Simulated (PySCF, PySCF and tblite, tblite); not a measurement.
# C3H11AsN2: a scan of pyramidal angle, part 3 of 4

PySCF and tblite. Atoms count from 0. The steps go on from the part before.

## (14) Couplings, coordinate held at 60.1: B3LYP/pcseg-1+pcJ-1

The job: settings as JSON, then the geometry in Å.

```
{"job": {"kind": "j", "xc": "B3LYP", "basis": {"default": "pcseg-1", "H": "pcJ-1", "N": "pcJ-1"}, "nuclei": ["H", "N"], "every": 2, "pop": false}, "charge": 0, "multiplicity": 1}
N     -2.200372    -0.178319     0.237557
C     -1.342257    -0.219903    -0.938529
C      0.016716     0.370738    -0.567248
As    -0.357153     1.951186     0.657604
C      0.933300    -0.672902     0.055746
N      2.176706    -0.057532     0.483273
H     -3.144284    -0.471190     0.006975
H     -1.846845    -0.817294     0.943262
H     -1.809512     0.413909    -1.698998
H     -1.236131    -1.234116    -1.362468
H      0.496797     0.743035    -1.481105
H      0.135558     1.065426     1.759878
H      1.133070     2.153925     0.596469
H      1.089778    -1.493599    -0.671579
H      0.457891    -1.100665     0.944745
H      2.766077    -0.730428     0.960964
H      2.687701     0.284123    -0.325136
```

Output:

```text
coarse grid: 60304 points
cycle   1  E = -2466.0043720183  dE = -3.126e-01  |g| = 5.232e-01  |ddm| = 3.402e+00
cycle   2  E = -2465.9522034102  dE =  5.217e-02  |g| = 7.248e-01  |ddm| = 1.252e+00
cycle   3  E = -2466.0683712997  dE = -1.162e-01  |g| = 5.695e-02  |ddm| = 7.235e-01
cycle   4  E = -2466.0690540383  dE = -6.827e-04  |g| = 2.565e-02  |ddm| = 1.021e-01
cycle   5  E = -2466.0692197327  dE = -1.657e-04  |g| = 9.388e-03  |ddm| = 3.797e-02
cycle   6  E = -2466.0692396802  dE = -1.995e-05  |g| = 2.313e-03  |ddm| = 1.023e-02
cycle   7  E = -2466.0692409056  dE = -1.225e-06  |g| = 4.992e-04  |ddm| = 3.049e-03
final grid: 127776 points
cycle   8  E = -2466.0693409359  dE = -1.065e-07  |g| = 6.623e-04  |ddm| = 3.221e-03
cycle   9  E = -2466.0693408355  dE =  1.004e-07  |g| = 9.167e-04  |ddm| = 1.576e-03
cycle  10  E = -2466.0693410453  dE = -2.098e-07  |g| = 9.238e-05  |ddm| = 9.344e-04
cycle  11  E = -2466.0693410476  dE = -2.276e-09  |g| = 1.077e-05  |ddm| = 1.068e-04
cycle  12  E = -2466.0693410476  dE = -3.274e-11  |g| = 4.279e-06  |ddm| = 1.643e-05
converged SCF energy = -2466.0693410476

Indirect spin-spin couplings (Hz)
  i      j    bonds     total        FC       PSO       DSO        SD
  0 N    6 H    1    -66.829   -63.400    -2.896    -0.305    -0.229
  0 N    7 H    1    -64.724   -61.243    -2.903    -0.352    -0.225
  0 N    8 H    2     -2.229    -2.113    -0.136     0.015     0.005
  0 N    9 H    2      0.812     0.818    -0.121     0.086     0.029
  0 N   10 H    3     -6.515    -6.606    -0.045     0.145    -0.009
  0 N   11 H    4     -1.428    -1.397     0.041    -0.090     0.018
  0 N   12 H    4    -10.596   -10.847    -0.038     0.289     0.001
  5 N    8 H    4     -0.581    -0.641    -0.060     0.122    -0.001
  5 N    9 H    4      0.266     0.249    -0.044     0.082    -0.021
  5 N   10 H    3     -1.565    -1.458    -0.074    -0.054     0.021
  5 N   12 H    4      0.911     1.073     0.152    -0.326     0.012
  5 N   13 H    2      0.299     0.276    -0.109     0.098     0.035
  5 N   14 H    2     -2.682    -2.551    -0.150     0.018     0.001
  5 N   15 H    1    -66.445   -62.968    -2.952    -0.283    -0.242
  5 N   16 H    1    -65.894   -62.411    -2.936    -0.309    -0.237
  6 H    7 H    2     -8.801   -10.063     5.189    -3.927         -
  6 H    8 H    3      4.344     4.095     0.440    -0.191         -
  6 H    9 H    3      1.008     1.024     0.707    -0.722         -
  6 H   10 H    4      1.919     2.195     1.605    -1.881         -
  6 H   11 H    5      0.732     0.807     1.276    -1.351         -
  6 H   12 H    5     -1.010     0.628     1.153    -2.791         -
  6 H   16 H    6     -0.178     0.108     1.107    -1.393         -
  7 H    8 H    3     17.591    17.783     3.110    -3.301         -
  7 H    9 H    3      4.404     4.253     0.425    -0.274         -
  7 H   10 H    4     -0.995    -0.537     1.327    -1.785         -
  7 H   11 H    5      1.361     0.077    -1.013     2.297         -
  7 H   12 H    5     -2.282    -0.630     0.447    -2.098         -
  7 H   14 H    5      0.726    -0.315    -2.607     3.648         -
  7 H   16 H    6     -0.238    -0.024     0.806    -1.020         -
  8 H    9 H    2    -10.853   -10.691     1.534    -1.697         -
  8 H   10 H    3      9.080     8.374    -0.335     1.041         -
  8 H   11 H    4     -1.435    -0.038     0.793    -2.190         -
  8 H   12 H    4     -1.702    -0.231     0.513    -1.984         -
  8 H   13 H    4     -0.515    -0.297     0.704    -0.922         -
  8 H   14 H    4     -0.948    -0.539     1.127    -1.536         -
  8 H   16 H    5     -0.294    -0.064     0.576    -0.807         -
  9 H   10 H    3      0.780     0.645     0.469    -0.334         -
  9 H   11 H    4     -0.301    -0.000     0.729    -1.030         -
  9 H   12 H    4     -1.989    -1.095     0.859    -1.753         -
  9 H   13 H    4      0.216    -0.470    -1.300     1.986         -
  9 H   15 H    5     -0.218    -0.097     0.789    -0.910         -
 10 H   11 H    3      5.163     6.503     0.817    -2.157         -
 10 H   12 H    3      5.944     4.734    -0.437     1.647         -
 10 H   13 H    3      5.256     4.853     0.023     0.380         -
 10 H   14 H    3     13.425    14.047     1.663    -2.284         -
 10 H   15 H    4     -0.343    -0.400     1.818    -1.761         -
 10 H   16 H    4      0.692    -0.086    -1.233     2.011         -
 11 H   12 H    2    -23.704   -26.058    -0.462     2.816         -
 11 H   13 H    4      0.575     0.396     0.937    -0.757         -
 11 H   14 H    4      1.572    -0.806    -1.477     3.855         -
 11 H   15 H    5      1.144     0.087     0.612     0.445         -
 11 H   16 H    5      0.588    -0.017     1.023    -0.418         -
 12 H   13 H    4     -1.624    -1.634     0.915    -0.905         -
 12 H   14 H    4     -0.385    -0.474     0.307    -0.217         -
 12 H   15 H    5      0.720    -0.299     1.395    -0.376         -
 12 H   16 H    5      1.975     0.191    -0.639     2.423         -
 13 H   14 H    2     -9.748    -9.614     1.361    -1.495         -
 13 H   15 H    3      1.446     1.504     0.692    -0.751         -
 13 H   16 H    3      4.019     3.956     0.475    -0.413         -
 14 H   15 H    3      3.878     3.641     0.357    -0.120         -
 14 H   16 H    3     16.488    16.742     3.062    -3.317         -
 15 H   16 H    2     -8.393    -9.527     5.340    -4.207         -
```

Run time: 65 s. Hardware: 1 thread of Arm Neoverse V2, shared host; peak memory 1 GiB.

Key values: HOMO -6.22 eV, LUMO 0.70 eV; dipole 3.44 D.

## (15) Couplings, coordinate held at 7.3: B3LYP/pcseg-1+pcJ-1

The job: settings as JSON, then the geometry in Å.

```
{"job": {"kind": "j", "xc": "B3LYP", "basis": {"default": "pcseg-1", "H": "pcJ-1", "N": "pcJ-1"}, "nuclei": ["H", "N"], "every": 2, "pop": false}, "charge": 0, "multiplicity": 1}
N     -2.043979    -0.240796     0.389820
C     -1.324725    -0.196143    -0.874025
C      0.105397     0.239426    -0.603241
As    -0.012211     1.770423     0.642917
C      1.008546    -0.882635    -0.098144
N      2.193235    -0.267695     0.474511
H     -3.036688    -0.377883     0.232313
H     -1.715639    -1.020427     0.952024
H     -1.808835     0.565297    -1.492935
H     -1.336287    -1.154331    -1.422772
H      0.557412     0.669685    -1.504804
H     -0.923014     1.890170     1.774491
H      1.045766     2.786726     0.663628
H      1.231953    -1.598488    -0.911560
H      0.506906    -1.434180     0.702342
H      2.814896    -0.963791     0.873129
H      2.708049     0.225746    -0.250893
```

Output:

```text
coarse grid: 60304 points
cycle   1  E = -2465.9469219656  dE = -1.989e-01  |g| = 5.208e-01  |ddm| = 3.503e+00
cycle   2  E = -2465.9036440183  dE =  4.328e-02  |g| = 7.050e-01  |ddm| = 1.363e+00
cycle   3  E = -2466.0120686768  dE = -1.084e-01  |g| = 5.775e-02  |ddm| = 7.442e-01
cycle   4  E = -2466.0127712139  dE = -7.025e-04  |g| = 2.050e-02  |ddm| = 9.991e-02
cycle   5  E = -2466.0128770921  dE = -1.059e-04  |g| = 5.044e-03  |ddm| = 3.257e-02
cycle   6  E = -2466.0128825745  dE = -5.482e-06  |g| = 1.348e-03  |ddm| = 5.854e-03
final grid: 127776 points
cycle   7  E = -2466.0128752963  dE =  1.221e-07  |g| = 1.659e-03  |ddm| = 4.071e-03
cycle   8  E = -2466.0128748098  dE =  4.865e-07  |g| = 2.189e-03  |ddm| = 3.836e-03
cycle   9  E = -2466.0128759669  dE = -1.157e-06  |g| = 1.802e-04  |ddm| = 2.160e-03
cycle  10  E = -2466.0128759754  dE = -8.572e-09  |g| = 2.018e-05  |ddm| = 2.213e-04
cycle  11  E = -2466.0128759756  dE = -1.091e-10  |g| = 3.719e-06  |ddm| = 3.209e-05
converged SCF energy = -2466.0128759756

Indirect spin-spin couplings (Hz)
  i      j    bonds     total        FC       PSO       DSO        SD
  0 N    6 H    1    -67.818   -64.427    -2.863    -0.306    -0.223
  0 N    7 H    1    -64.309   -60.838    -2.912    -0.344    -0.215
  0 N    8 H    2     -1.872    -1.744    -0.146     0.013     0.006
  0 N    9 H    2      0.463     0.483    -0.137     0.089     0.029
  0 N   10 H    3     -7.273    -7.373    -0.041     0.150    -0.008
  0 N   11 H    4     -1.463    -1.312     0.077    -0.196    -0.033
  0 N   12 H    4     -4.902    -5.249    -0.033     0.377     0.003
  5 N    8 H    4     -0.644    -0.706    -0.068     0.131    -0.001
  5 N    9 H    4      0.265     0.250    -0.055     0.090    -0.019
  5 N   10 H    3     -1.170    -1.106    -0.048    -0.043     0.028
  5 N   11 H    4      0.795     0.594     0.010     0.194    -0.002
  5 N   12 H    4     -2.264    -2.271     0.061    -0.053    -0.001
  5 N   13 H    2      0.606     0.596    -0.118     0.100     0.028
  5 N   14 H    2     -2.594    -2.484    -0.130     0.015     0.006
  5 N   15 H    1    -65.068   -61.622    -2.910    -0.289    -0.247
  5 N   16 H    1    -63.963   -60.428    -2.964    -0.328    -0.243
  6 H    7 H    2     -8.911   -10.136     5.183    -3.957         -
  6 H    8 H    3      5.139     4.835     0.341    -0.036         -
  6 H    9 H    3      0.703     0.739     0.827    -0.863         -
  6 H   10 H    4      1.988     2.286     1.601    -1.899         -
  6 H   11 H    5      0.542    -0.190     0.798    -0.066         -
  6 H   12 H    5     -2.020    -0.021     0.978    -2.977         -
  6 H   13 H    5     -0.194    -0.039     1.092    -1.248         -
  6 H   16 H    6     -0.236     0.106     1.165    -1.506         -
  7 H    8 H    3     16.962    17.141     3.120    -3.299         -
  7 H    9 H    3      4.946     4.784     0.377    -0.215         -
  7 H   10 H    4     -1.015    -0.548     1.330    -1.797         -
  7 H   11 H    5      0.651    -0.210     0.115     0.746         -
  7 H   12 H    5     -2.653    -0.188     0.705    -3.171         -
  7 H   14 H    5      0.698    -0.332    -2.686     3.716         -
  7 H   16 H    6     -0.257    -0.030     0.839    -1.065         -
  8 H    9 H    2    -10.947   -10.778     1.571    -1.740         -
  8 H   10 H    3      7.749     7.014    -0.266     1.001         -
  8 H   11 H    4     -0.651     0.112     0.267    -1.031         -
  8 H   12 H    4     -2.065     0.109     0.365    -2.539         -
  8 H   13 H    4     -0.657    -0.412     0.784    -1.029         -
  8 H   14 H    4     -0.768    -0.383     1.125    -1.510         -
  8 H   16 H    5     -0.385    -0.058     0.629    -0.956         -
  9 H   10 H    3      0.766     0.581     0.460    -0.275         -
  9 H   11 H    4      2.638     3.487     0.981    -1.831         -
  9 H   12 H    4      2.035     3.801     0.833    -2.599         -
  9 H   13 H    4      0.431    -0.086    -0.914     1.431         -
  9 H   15 H    5     -0.303    -0.162     0.865    -1.006         -
  9 H   16 H    5     -0.172    -0.012     0.688    -0.847         -
 10 H   11 H    3      4.870     8.847     0.902    -4.879         -
 10 H   12 H    3     -2.361    -1.671    -0.041    -0.648         -
 10 H   13 H    3      6.399     5.892    -0.029     0.535         -
 10 H   14 H    3     13.331    13.924     1.659    -2.252         -
 10 H   15 H    4     -0.423    -0.476     1.802    -1.749         -
 10 H   16 H    4      0.638    -0.196    -1.202     2.037         -
 11 H   12 H    2     47.943    52.874     1.071    -6.001         -
 11 H   13 H    4      0.694     2.056     0.860    -2.223         -
 11 H   15 H    5     -0.946    -0.007     0.795    -1.733         -
 11 H   16 H    5     -1.880     0.200     0.729    -2.809         -
 12 H   13 H    4      2.723     3.685     0.793    -1.755         -
 12 H   14 H    4     -1.220     0.431     0.615    -2.266         -
 12 H   16 H    5      0.471    -0.287    -0.474     1.232         -
 13 H   14 H    2     -9.974    -9.830     1.434    -1.577         -
 13 H   15 H    3      1.484     1.521     0.710    -0.747         -
 13 H   16 H    3      3.761     3.660     0.572    -0.471         -
 14 H   15 H    3      3.552     3.351     0.448    -0.247         -
 14 H   16 H    3     16.758    16.976     3.074    -3.293         -
 15 H   16 H    2     -8.517    -9.738     5.286    -4.065         -
```

It took 67 s on 1 thread of Arm Neoverse V2, shared host; peak memory 1 GiB.

Key values: HOMO -4.03 eV, LUMO 0.12 eV; dipole 3.59 D.

## (16) Couplings, coordinate held at -60.3: B3LYP/pcseg-1+pcJ-1

The job: settings as JSON, then the geometry in Å.

```
{"job": {"kind": "j", "xc": "B3LYP", "basis": {"default": "pcseg-1", "H": "pcJ-1", "N": "pcJ-1"}, "nuclei": ["H", "N"], "every": 2, "pop": false}, "charge": 0, "multiplicity": 1}
N     -2.020457    -0.380882     0.541235
C     -1.347878    -0.137508    -0.727249
C      0.071791     0.331519    -0.434178
As    -0.001673     1.485534     1.236536
C      1.022162    -0.831041    -0.171177
N      2.167743    -0.323338     0.567129
H     -3.006346    -0.573945     0.398622
H     -1.613707    -1.193310     0.995309
H     -1.892003     0.666523    -1.231570
H     -1.343915    -1.018895    -1.393080
H      0.449806     0.921560    -1.272461
H     -0.835258     2.386904     0.356905
H      1.048837     2.335707     0.548883
H      1.298682    -1.337246    -1.113601
H      0.529976    -1.567930     0.471097
H      2.808476    -1.073378     0.806319
H      2.676180     0.340293    -0.010436
```

Output:

```text
coarse grid: 60304 points
cycle   1  E = -2466.0076069529  dE = -3.130e-01  |g| = 5.188e-01  |ddm| = 3.421e+00
cycle   2  E = -2465.9532283405  dE =  5.438e-02  |g| = 7.257e-01  |ddm| = 1.232e+00
cycle   3  E = -2466.0710507988  dE = -1.178e-01  |g| = 5.618e-02  |ddm| = 7.222e-01
cycle   4  E = -2466.0717759783  dE = -7.252e-04  |g| = 1.990e-02  |ddm| = 9.630e-02
cycle   5  E = -2466.0718700059  dE = -9.403e-05  |g| = 8.790e-03  |ddm| = 3.185e-02
cycle   6  E = -2466.0718876864  dE = -1.768e-05  |g| = 2.121e-03  |ddm| = 1.012e-02
cycle   7  E = -2466.0718887366  dE = -1.050e-06  |g| = 4.956e-04  |ddm| = 2.582e-03
final grid: 127776 points
cycle   8  E = -2466.0718907618  dE = -1.543e-07  |g| = 7.309e-04  |ddm| = 4.090e-03
cycle   9  E = -2466.0718906170  dE =  1.448e-07  |g| = 1.052e-03  |ddm| = 1.638e-03
cycle  10  E = -2466.0718908915  dE = -2.745e-07  |g| = 8.943e-05  |ddm| = 1.032e-03
cycle  11  E = -2466.0718908936  dE = -2.051e-09  |g| = 1.193e-05  |ddm| = 1.029e-04
cycle  12  E = -2466.0718908936  dE = -2.638e-11  |g| = 2.430e-06  |ddm| = 1.444e-05
converged SCF energy = -2466.0718908936

Indirect spin-spin couplings (Hz)
  i      j    bonds     total        FC       PSO       DSO        SD
  0 N    6 H    1    -67.030   -63.616    -2.879    -0.307    -0.228
  0 N    7 H    1    -65.052   -61.574    -2.894    -0.355    -0.228
  0 N    8 H    2     -2.008    -1.886    -0.141     0.016     0.003
  0 N    9 H    2      0.821     0.836    -0.128     0.085     0.029
  0 N   10 H    3     -5.721    -5.802    -0.054     0.147    -0.011
  0 N   11 H    4     -0.918    -0.878     0.050    -0.082    -0.007
  0 N   12 H    4    -10.243   -10.508    -0.029     0.295    -0.001
  5 N    8 H    4     -0.898    -0.960    -0.068     0.133    -0.002
  5 N    9 H    4      0.272     0.255    -0.052     0.089    -0.020
  5 N   10 H    3     -0.078    -0.025    -0.053    -0.019     0.019
  5 N   11 H    4     -8.969    -9.184    -0.035     0.250    -0.001
  5 N   12 H    4     -2.967    -2.912     0.069    -0.148     0.023
  5 N   13 H    2      0.522     0.528    -0.130     0.094     0.030
  5 N   14 H    2     -2.561    -2.441    -0.127     0.005     0.002
  5 N   15 H    1    -65.626   -62.187    -2.918    -0.296    -0.225
  5 N   16 H    1    -65.893   -62.503    -2.836    -0.336    -0.218
  6 H    7 H    2     -8.853   -10.118     5.176    -3.912         -
  6 H    8 H    3      4.697     4.446     0.387    -0.136         -
  6 H    9 H    3      0.775     0.803     0.768    -0.796         -
  6 H   10 H    4      1.870     2.155     1.614    -1.899         -
  6 H   11 H    5      0.226    -0.134     0.753    -0.392         -
  6 H   12 H    5     -0.670     0.867     1.074    -2.611         -
  6 H   13 H    5     -0.261    -0.089     1.097    -1.269         -
  6 H   16 H    6     -0.268     0.087     1.193    -1.548         -
  7 H    8 H    3     17.112    17.307     3.099    -3.293         -
  7 H    9 H    3      4.884     4.712     0.377    -0.205         -
  7 H   10 H    4     -1.004    -0.535     1.345    -1.815         -
  7 H   11 H    5     -0.264     0.381     1.052    -1.697         -
  7 H   12 H    5     -2.893    -0.693     0.707    -2.908         -
  7 H   14 H    5      0.737    -0.372    -2.803     3.911         -
  7 H   16 H    6     -0.283    -0.039     0.838    -1.082         -
  8 H    9 H    2    -10.863   -10.677     1.541    -1.727         -
  8 H   10 H    3      8.391     7.716    -0.295     0.969         -
  8 H   11 H    4      1.569    -0.303    -1.051     2.923         -
  8 H   12 H    4     -0.883    -0.244     0.224    -0.862         -
  8 H   13 H    4     -0.689    -0.442     0.751    -0.998         -
  8 H   14 H    4     -0.613    -0.232     1.109    -1.490         -
  8 H   15 H    5      0.156     0.531     1.192    -1.566         -
  8 H   16 H    5     -0.392    -0.065     0.676    -1.003         -
  9 H   10 H    3      0.768     0.661     0.500    -0.393         -
  9 H   11 H    4     -0.245    -0.145     0.898    -0.998         -
  9 H   12 H    4     -1.937    -1.082     0.840    -1.695         -
  9 H   14 H    4      0.204    -0.224    -0.603     1.030         -
  9 H   15 H    5     -0.264    -0.129     0.840    -0.975         -
  9 H   16 H    5     -0.175     0.001     0.764    -0.940         -
 10 H   11 H    3      3.445     2.099    -0.497     1.843         -
 10 H   12 H    3      7.114     5.209    -0.868     2.773         -
 10 H   13 H    3      7.534     7.048    -0.117     0.602         -
 10 H   14 H    3     13.324    13.931     1.634    -2.241         -
 10 H   15 H    4     -0.704    -0.683     1.746    -1.767         -
 10 H   16 H    4      0.564    -0.148    -1.006     1.718         -
 11 H   12 H    2    -23.002   -25.249    -0.246     2.493         -
 11 H   13 H    4     -1.822    -1.039     0.818    -1.600         -
 11 H   14 H    4     -1.875    -0.298     0.689    -2.266         -
 11 H   15 H    5     -0.907     0.536     1.171    -2.614         -
 11 H   16 H    5     -1.647    -0.383     0.261    -1.524         -
 12 H   13 H    4     -0.531    -0.380     0.686    -0.837         -
 12 H   14 H    4     -1.166    -0.060     0.762    -1.868         -
 12 H   15 H    5      1.425     1.181     1.350    -1.106         -
 12 H   16 H    5      1.559    -0.086    -1.203     2.848         -
 13 H   14 H    2     -9.643    -9.511     1.410    -1.542         -
 13 H   15 H    3      1.595     1.608     0.670    -0.682         -
 13 H   16 H    3      3.755     3.636     0.559    -0.440         -
 14 H   15 H    3      3.593     3.359     0.425    -0.191         -
 14 H   16 H    3     17.095    17.295     3.063    -3.262         -
 15 H   16 H    2     -8.720    -9.923     5.217    -4.014         -
```

It took 64 s on 1 thread of Arm Neoverse V2, shared host; peak memory 1.1 GiB.

This run: HOMO -6.43 eV, LUMO 0.60 eV; dipole 3.43 D.

(Continued in part 4 of 4.)
